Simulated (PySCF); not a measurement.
# B3H5O: spin-spin couplings at several levels of theory, part 2 of 3

PySCF 2.14.0. Atoms count from 0. Earlier steps stand in the parts before.

## (6) J couplings: PBE0/pcJ-1

What the job is given:

```
{"job": {"kind": "j", "xc": "PBE0", "basis": "pcJ-1"}, "charge": 0, "multiplicity": 1}
B      2.233096    -0.193517     0.093982
B      0.925346     0.867419     0.140622
O     -0.359292     0.484325     0.145430
B     -1.626135     0.074115     0.161612
H      2.739969    -0.538620    -0.951013
H      2.766740    -0.591239     1.106569
H      1.138939     2.069080     0.171653
H     -2.202058    -0.073957    -0.892639
H     -2.153612    -0.133112     1.230999
```

Method: PBE0/pcJ-1 indirect spin-spin coupling, non-relativistic, gas phase.

Output:

```text
coarse grid: 7448 points
cycle   1  E = -152.5094732895  dE =  1.275e-01  |g| = 5.478e-01  |ddm| = 2.277e+00
cycle   2  E = -152.3886043567  dE =  1.209e-01  |g| = 9.849e-01  |ddm| = 8.245e-01
cycle   3  E = -152.5633173607  dE = -1.747e-01  |g| = 4.738e-02  |ddm| = 5.663e-01
cycle   4  E = -152.5638030859  dE = -4.857e-04  |g| = 1.199e-02  |ddm| = 4.395e-02
cycle   5  E = -152.5638494614  dE = -4.638e-05  |g| = 2.124e-03  |ddm| = 1.391e-02
cycle   6  E = -152.5638508369  dE = -1.375e-06  |g| = 5.684e-04  |ddm| = 2.626e-03
final grid: 71696 points
cycle   7  E = -152.5959584360  dE = -7.845e-05  |g| = 7.829e-03  |ddm| = 1.271e-02
cycle   8  E = -152.5959441413  dE =  1.429e-05  |g| = 1.217e-02  |ddm| = 9.374e-03
cycle   9  E = -152.5959688853  dE = -2.474e-05  |g| = 1.034e-03  |ddm| = 6.192e-03
cycle  10  E = -152.5959691563  dE = -2.709e-07  |g| = 1.689e-04  |ddm| = 1.199e-03
cycle  11  E = -152.5959691642  dE = -7.964e-09  |g| = 5.531e-05  |ddm| = 1.995e-04
cycle  12  E = -152.5959691651  dE = -8.386e-10  |g| = 9.604e-06  |ddm| = 4.830e-05
converged SCF energy = -152.5959691651

Indirect spin-spin couplings (Hz)
  i      j    bonds     total        FC       PSO       DSO        SD
  0 B    1 B    1     79.767    80.127    -0.995     0.173     0.462
  0 B    2 O    2     -2.632    -3.257     0.615     0.018    -0.007
  0 B    3 B    3      1.178     1.024     0.242    -0.121     0.033
  0 B    4 H    1    120.868   122.465    -2.189     0.173     0.419
  0 B    5 H    1    120.643   122.239    -2.188     0.173     0.419
  0 B    6 H    2     13.385    13.349     0.205    -0.251     0.083
  0 B    7 H    4     -1.421    -1.409     0.230    -0.230    -0.012
  0 B    8 H    4     -1.430    -1.418     0.227    -0.227    -0.012
  1 B    2 O    1    -21.589   -27.529     6.405    -0.095    -0.369
  1 B    3 B    2      4.551     4.960    -0.053    -0.395     0.040
  1 B    4 H    2      4.393     4.309     0.150    -0.152     0.086
  1 B    5 H    2      4.387     4.302     0.148    -0.150     0.087
  1 B    6 H    1    125.398   125.553    -1.258     0.743     0.361
  1 B    7 H    3      1.973     2.073     0.492    -0.603     0.011
  1 B    8 H    3      1.902     2.002     0.486    -0.597     0.011
  2 O    3 B    1    -24.088   -29.919     6.512    -0.081    -0.599
  2 O    4 H    3     -0.628    -0.755     0.034     0.090     0.004
  2 O    5 H    3     -0.669    -0.796     0.034     0.090     0.003
  2 O    6 H    2     -1.799    -2.746     0.858     0.123    -0.035
  2 O    7 H    2     -5.173    -6.061     0.823     0.153    -0.087
  2 O    8 H    2     -4.992    -5.880     0.821     0.153    -0.087
  3 B    4 H    4     -0.325    -0.314     0.281    -0.293     0.001
  3 B    5 H    4     -0.308    -0.296     0.279    -0.291     0.000
  3 B    6 H    3      2.530     2.598     0.530    -0.621     0.024
  3 B    7 H    1    150.228   150.168    -1.050     0.616     0.494
  3 B    8 H    1    149.996   149.936    -1.050     0.617     0.494
  4 H    5 H    2    -12.007   -11.852     1.634    -2.000     0.211
  4 H    6 H    3     -1.948    -1.951     0.923    -0.941     0.020
  4 H    7 H    5      0.962     1.024     0.375    -0.435    -0.002
  4 H    8 H    5      0.736     0.814     0.701    -0.781     0.002
  5 H    6 H    3     -1.967    -1.970     0.919    -0.936     0.021
  5 H    7 H    5      0.718     0.796     0.703    -0.783     0.002
  5 H    8 H    5      0.965     1.025     0.365    -0.424    -0.002
  6 H    7 H    4     -3.209    -3.074     0.988    -1.130     0.007
  6 H    8 H    4     -3.213    -3.078     0.981    -1.123     0.007
  7 H    8 H    2     16.587    16.485     2.042    -2.071     0.130
```

It took 11 s on 1 thread of Arm Neoverse V2, shared host; peak memory 0.76 GiB.

In short: J(B3,H7) 150.1 Hz, J(B1,H6) 125.4 Hz, J(B0,H4) 120.8 Hz (means over like pairs).

## (7) Indirect couplings: B97-2/pcJ-1

The job, as its differences from that of step 6:

```diff
@@ -1,2 +1,2 @@
-{"job": {"kind": "j", "xc": "PBE0", "basis": "pcJ-1"}, "charge": 0, "multiplicity": 1}
+{"job": {"kind": "j", "xc": "B97-2", "basis": "pcJ-1"}, "charge": 0, "multiplicity": 1}
 B      2.233096    -0.193517     0.093982
```

Method: B97-2/pcJ-1 indirect spin-spin coupling, non-relativistic, gas phase.

Output:

```text
coarse grid: 7448 points
cycle   1  E = -152.6567732128  dE =  1.201e-01  |g| = 5.797e-01  |ddm| = 2.291e+00
cycle   2  E = -152.5030295318  dE =  1.537e-01  |g| = 1.076e+00  |ddm| = 8.917e-01
cycle   3  E = -152.7166003387  dE = -2.136e-01  |g| = 5.367e-02  |ddm| = 6.270e-01
cycle   4  E = -152.7172410555  dE = -6.407e-04  |g| = 1.227e-02  |ddm| = 5.071e-02
cycle   5  E = -152.7172878856  dE = -4.683e-05  |g| = 2.584e-03  |ddm| = 1.441e-02
cycle   6  E = -152.7172899811  dE = -2.095e-06  |g| = 6.219e-04  |ddm| = 3.162e-03
final grid: 71696 points
cycle   7  E = -152.7465947730  dE = -9.653e-05  |g| = 6.951e-03  |ddm| = 1.592e-02
cycle   8  E = -152.7465830528  dE =  1.172e-05  |g| = 1.077e-02  |ddm| = 8.269e-03
cycle   9  E = -152.7466024928  dE = -1.944e-05  |g| = 1.039e-03  |ddm| = 5.635e-03
cycle  10  E = -152.7466027410  dE = -2.482e-07  |g| = 2.082e-04  |ddm| = 1.178e-03
cycle  11  E = -152.7466027540  dE = -1.304e-08  |g| = 5.544e-05  |ddm| = 2.479e-04
cycle  12  E = -152.7466027549  dE = -8.375e-10  |g| = 9.401e-06  |ddm| = 4.955e-05
converged SCF energy = -152.7466027549

Indirect spin-spin couplings (Hz)
  i      j    bonds     total        FC       PSO       DSO        SD
  0 B    1 B    1     84.242    84.615    -0.933     0.172     0.388
  0 B    2 O    2     -2.736    -3.315     0.575     0.018    -0.014
  0 B    3 B    3      1.767     1.632     0.231    -0.121     0.025
  0 B    4 H    1    124.142   125.630    -2.063     0.171     0.404
  0 B    5 H    1    123.920   125.407    -2.062     0.172     0.403
  0 B    6 H    2     15.695    15.687     0.207    -0.252     0.053
  0 B    7 H    4     -1.140    -1.127     0.229    -0.230    -0.011
  0 B    8 H    4     -1.149    -1.136     0.226    -0.227    -0.011
  1 B    2 O    1    -25.104   -30.803     6.144    -0.095    -0.351
  1 B    3 B    2      4.166     4.546    -0.031    -0.396     0.046
  1 B    4 H    2      6.515     6.447     0.152    -0.153     0.069
  1 B    5 H    2      6.516     6.446     0.151    -0.151     0.069
  1 B    6 H    1    127.393   127.518    -1.238     0.740     0.372
  1 B    7 H    3      2.943     3.040     0.495    -0.603     0.011
  1 B    8 H    3      2.885     2.981     0.490    -0.597     0.012
  2 O    3 B    1    -27.872   -33.479     6.239    -0.082    -0.551
  2 O    4 H    3     -0.493    -0.612     0.029     0.090     0.000
  2 O    5 H    3     -0.531    -0.649     0.028     0.090    -0.000
  2 O    6 H    2     -1.446    -2.389     0.833     0.123    -0.012
  2 O    7 H    2     -5.126    -6.015     0.796     0.153    -0.059
  2 O    8 H    2     -4.950    -5.838     0.794     0.153    -0.058
  3 B    4 H    4     -0.263    -0.250     0.280    -0.293    -0.000
  3 B    5 H    4     -0.245    -0.231     0.279    -0.291    -0.000
  3 B    6 H    3      4.110     4.175     0.533    -0.622     0.024
  3 B    7 H    1    153.525   153.449    -1.029     0.613     0.492
  3 B    8 H    1    153.300   153.223    -1.029     0.614     0.492
  4 H    5 H    2     -8.677    -8.485     1.642    -2.002     0.167
  4 H    6 H    3     -1.097    -1.085     0.921    -0.941     0.008
  4 H    7 H    5      0.943     1.006     0.375    -0.435    -0.003
  4 H    8 H    5      0.738     0.816     0.702    -0.781     0.001
  5 H    6 H    3     -1.109    -1.098     0.918    -0.937     0.008
  5 H    7 H    5      0.721     0.800     0.703    -0.783     0.001
  5 H    8 H    5      0.948     1.009     0.365    -0.425    -0.002
  6 H    7 H    4     -2.495    -2.357     0.989    -1.130     0.003
  6 H    8 H    4     -2.498    -2.360     0.982    -1.124     0.003
  7 H    8 H    2     16.871    16.792     2.043    -2.073     0.109
```

Wall time 11 s (1 thread of Arm Neoverse V2, shared host); peak memory 0.76 GiB.

Key values: J(B3,H7) 153.4 Hz, J(B1,H6) 127.4 Hz, J(B0,H4) 124.0 Hz (means over like pairs).

## (8) J couplings: CAM-B3LYP/pcJ-1

The job, as its differences from that of step 7:

```diff
@@ -1,2 +1,2 @@
-{"job": {"kind": "j", "xc": "B97-2", "basis": "pcJ-1"}, "charge": 0, "multiplicity": 1}
+{"job": {"kind": "j", "xc": "CAM-B3LYP", "basis": "pcJ-1"}, "charge": 0, "multiplicity": 1}
 B      2.233096    -0.193517     0.093982
```

Method: CAM-B3LYP/pcJ-1 indirect spin-spin coupling, non-relativistic, gas phase.

Output:

```text
coarse grid: 7448 points
cycle   1  E = -152.6163345563  dE =  1.865e-01  |g| = 6.017e-01  |ddm| = 2.229e+00
cycle   2  E = -152.5541284079  dE =  6.221e-02  |g| = 8.822e-01  |ddm| = 7.075e-01
cycle   3  E = -152.6831137401  dE = -1.290e-01  |g| = 3.049e-02  |ddm| = 4.555e-01
cycle   4  E = -152.6834485772  dE = -3.348e-04  |g| = 5.422e-03  |ddm| = 4.390e-02
cycle   5  E = -152.6834586459  dE = -1.007e-05  |g| = 1.211e-03  |ddm| = 1.029e-02
cycle   6  E = -152.6834592898  dE = -6.439e-07  |g| = 2.796e-04  |ddm| = 2.014e-03
final grid: 71696 points
cycle   7  E = -152.7205441491  dE = -8.205e-05  |g| = 2.367e-03  |ddm| = 8.790e-03
cycle   8  E = -152.7205444455  dE = -2.964e-07  |g| = 5.724e-04  |ddm| = 1.164e-03
cycle   9  E = -152.7205444538  dE = -8.298e-09  |g| = 5.247e-04  |ddm| = 5.201e-04
cycle  10  E = -152.7205444986  dE = -4.477e-08  |g| = 7.232e-05  |ddm| = 2.602e-04
cycle  11  E = -152.7205444997  dE = -1.088e-09  |g| = 1.834e-05  |ddm| = 6.181e-05
cycle  12  E = -152.7205444998  dE = -1.633e-10  |g| = 4.573e-06  |ddm| = 2.289e-05
converged SCF energy = -152.7205444998

Indirect spin-spin couplings (Hz)
  i      j    bonds     total        FC       PSO       DSO        SD
  0 B    1 B    1     81.638    81.929    -0.973     0.170     0.512
  0 B    2 O    2     -3.281    -3.890     0.608     0.018    -0.017
  0 B    3 B    3      0.742     0.606     0.231    -0.121     0.027
  0 B    4 H    1    125.427   127.118    -2.211     0.162     0.358
  0 B    5 H    1    125.193   126.884    -2.210     0.162     0.358
  0 B    6 H    2     14.729    14.696     0.220    -0.253     0.067
  0 B    7 H    4     -0.951    -0.938     0.228    -0.230    -0.011
  0 B    8 H    4     -0.957    -0.943     0.225    -0.227    -0.011
  1 B    2 O    1    -23.010   -29.251     6.627    -0.095    -0.291
  1 B    3 B    2      5.773     6.121    -0.005    -0.396     0.053
  1 B    4 H    2      5.147     5.064     0.160    -0.154     0.077
  1 B    5 H    2      5.138     5.054     0.159    -0.153     0.078
  1 B    6 H    1    129.764   129.998    -1.262     0.729     0.300
  1 B    7 H    3      1.185     1.284     0.496    -0.603     0.009
  1 B    8 H    3      1.112     1.209     0.490    -0.597     0.010
  2 O    3 B    1    -25.499   -31.655     6.734    -0.081    -0.498
  2 O    4 H    3     -0.607    -0.718     0.022     0.090    -0.000
  2 O    5 H    3     -0.649    -0.759     0.021     0.090    -0.001
  2 O    6 H    2     -3.361    -4.282     0.841     0.124    -0.044
  2 O    7 H    2     -6.707    -7.574     0.807     0.154    -0.093
  2 O    8 H    2     -6.519    -7.385     0.805     0.153    -0.093
  3 B    4 H    4     -0.308    -0.295     0.278    -0.293     0.002
  3 B    5 H    4     -0.293    -0.279     0.276    -0.292     0.001
  3 B    6 H    3      1.496     1.562     0.535    -0.622     0.020
  3 B    7 H    1    155.781   155.802    -1.047     0.602     0.425
  3 B    8 H    1    155.518   155.538    -1.047     0.603     0.424
  4 H    5 H    2    -10.495   -10.307     1.646    -2.009     0.175
  4 H    6 H    3     -1.188    -1.185     0.926    -0.943     0.014
  4 H    7 H    5      0.898     0.960     0.375    -0.435    -0.002
  4 H    8 H    5      0.685     0.765     0.701    -0.782     0.001
  5 H    6 H    3     -1.205    -1.203     0.923    -0.939     0.014
  5 H    7 H    5      0.670     0.750     0.703    -0.784     0.001
  5 H    8 H    5      0.900     0.961     0.366    -0.425    -0.002
  6 H    7 H    4     -2.181    -2.043     0.989    -1.131     0.005
  6 H    8 H    4     -2.182    -2.044     0.983    -1.125     0.005
  7 H    8 H    2     20.745    20.682     2.046    -2.081     0.097
```

It took 14 s on 1 thread of Arm Neoverse V2, shared host; peak memory 0.79 GiB.

This run: J(B3,H7) 155.6 Hz, J(B1,H6) 129.8 Hz, J(B0,H4) 125.3 Hz (means over like pairs).

## (9) J couplings: BHandHLYP/pcJ-1

The job, as its differences from that of step 8:

```diff
@@ -1,2 +1,2 @@
-{"job": {"kind": "j", "xc": "CAM-B3LYP", "basis": "pcJ-1"}, "charge": 0, "multiplicity": 1}
+{"job": {"kind": "j", "xc": "BHandHLYP", "basis": "pcJ-1"}, "charge": 0, "multiplicity": 1}
 B      2.233096    -0.193517     0.093982
```

Method: BHandHLYP/pcJ-1 indirect spin-spin coupling, non-relativistic, gas phase.

Output:

```text
coarse grid: 7448 points
cycle   1  E = -152.6437776540  dE =  1.760e-01  |g| = 5.402e-01  |ddm| = 2.228e+00
cycle   2  E = -152.6190259407  dE =  2.475e-02  |g| = 6.921e-01  |ddm| = 6.229e-01
cycle   3  E = -152.7001676453  dE = -8.114e-02  |g| = 3.550e-02  |ddm| = 3.858e-01
cycle   4  E = -152.7005275081  dE = -3.599e-04  |g| = 3.411e-03  |ddm| = 4.157e-02
cycle   5  E = -152.7005321489  dE = -4.641e-06  |g| = 8.320e-04  |ddm| = 6.478e-03
final grid: 71696 points
cycle   6  E = -152.7249296971  dE = -3.858e-05  |g| = 1.180e-03  |ddm| = 6.647e-03
cycle   7  E = -152.7249298816  dE = -1.845e-07  |g| = 3.629e-04  |ddm| = 1.236e-03
cycle   8  E = -152.7249298991  dE = -1.751e-08  |g| = 3.428e-04  |ddm| = 4.648e-04
cycle   9  E = -152.7249299189  dE = -1.975e-08  |g| = 3.982e-05  |ddm| = 1.891e-04
cycle  10  E = -152.7249299199  dE = -1.027e-09  |g| = 1.704e-05  |ddm| = 5.265e-05
cycle  11  E = -152.7249299202  dE = -2.651e-10  |g| = 4.132e-06  |ddm| = 3.155e-05
converged SCF energy = -152.7249299202

Indirect spin-spin couplings (Hz)
  i      j    bonds     total        FC       PSO       DSO        SD
  0 B    1 B    1     89.625    89.759    -0.861     0.169     0.559
  0 B    2 O    2     -3.404    -3.964     0.573     0.018    -0.030
  0 B    3 B    3      0.835     0.733     0.205    -0.121     0.018
  0 B    4 H    1    134.697   136.246    -2.016     0.157     0.310
  0 B    5 H    1    134.453   136.002    -2.015     0.157     0.310
  0 B    6 H    2     16.263    16.210     0.233    -0.255     0.075
  0 B    7 H    4     -0.909    -0.893     0.224    -0.230    -0.010
  0 B    8 H    4     -0.916    -0.899     0.221    -0.228    -0.010
  1 B    2 O    1    -27.746   -33.711     6.285    -0.095    -0.225
  1 B    3 B    2      5.667     5.961     0.038    -0.397     0.065
  1 B    4 H    2      5.216     5.113     0.174    -0.156     0.084
  1 B    5 H    2      5.201     5.098     0.172    -0.154     0.085
  1 B    6 H    1    138.663   138.922    -1.234     0.720     0.255
  1 B    7 H    3      1.460     1.551     0.502    -0.605     0.011
  1 B    8 H    3      1.380     1.471     0.497    -0.598     0.011
  2 O    3 B    1    -30.475   -36.300     6.335    -0.081    -0.429
  2 O    4 H    3     -0.946    -1.044     0.012     0.090    -0.004
  2 O    5 H    3     -0.988    -1.085     0.012     0.090    -0.005
  2 O    6 H    2     -3.650    -4.525     0.802     0.123    -0.051
  2 O    7 H    2     -6.744    -7.559     0.757     0.153    -0.096
  2 O    8 H    2     -6.550    -7.363     0.756     0.153    -0.095
  3 B    4 H    4     -0.338    -0.321     0.275    -0.294     0.001
  3 B    5 H    4     -0.321    -0.303     0.274    -0.292     0.001
  3 B    6 H    3      1.842     1.902     0.543    -0.623     0.021
  3 B    7 H    1    165.607   165.645    -1.009     0.592     0.380
  3 B    8 H    1    165.301   165.338    -1.009     0.593     0.380
  4 H    5 H    2    -11.653   -11.462     1.656    -2.017     0.170
  4 H    6 H    3     -1.063    -1.060     0.928    -0.946     0.015
  4 H    7 H    5      0.797     0.859     0.375    -0.436    -0.001
  4 H    8 H    5      0.562     0.644     0.701    -0.783     0.001
  5 H    6 H    3     -1.083    -1.080     0.924    -0.942     0.015
  5 H    7 H    5      0.547     0.629     0.703    -0.785     0.001
  5 H    8 H    5      0.798     0.861     0.365    -0.426    -0.001
  6 H    7 H    4     -2.067    -1.929     0.991    -1.134     0.005
  6 H    8 H    4     -2.067    -1.929     0.984    -1.127     0.005
  7 H    8 H    2     22.778    22.717     2.049    -2.090     0.102
```

Run time: 12 s. Hardware: 1 thread of Arm Neoverse V2, shared host; peak memory 0.7 GiB.

In short: J(B3,H7) 165.5 Hz, J(B1,H6) 138.7 Hz, J(B0,H4) 134.6 Hz (means over like pairs).

(Continued in part 3 of 3.)
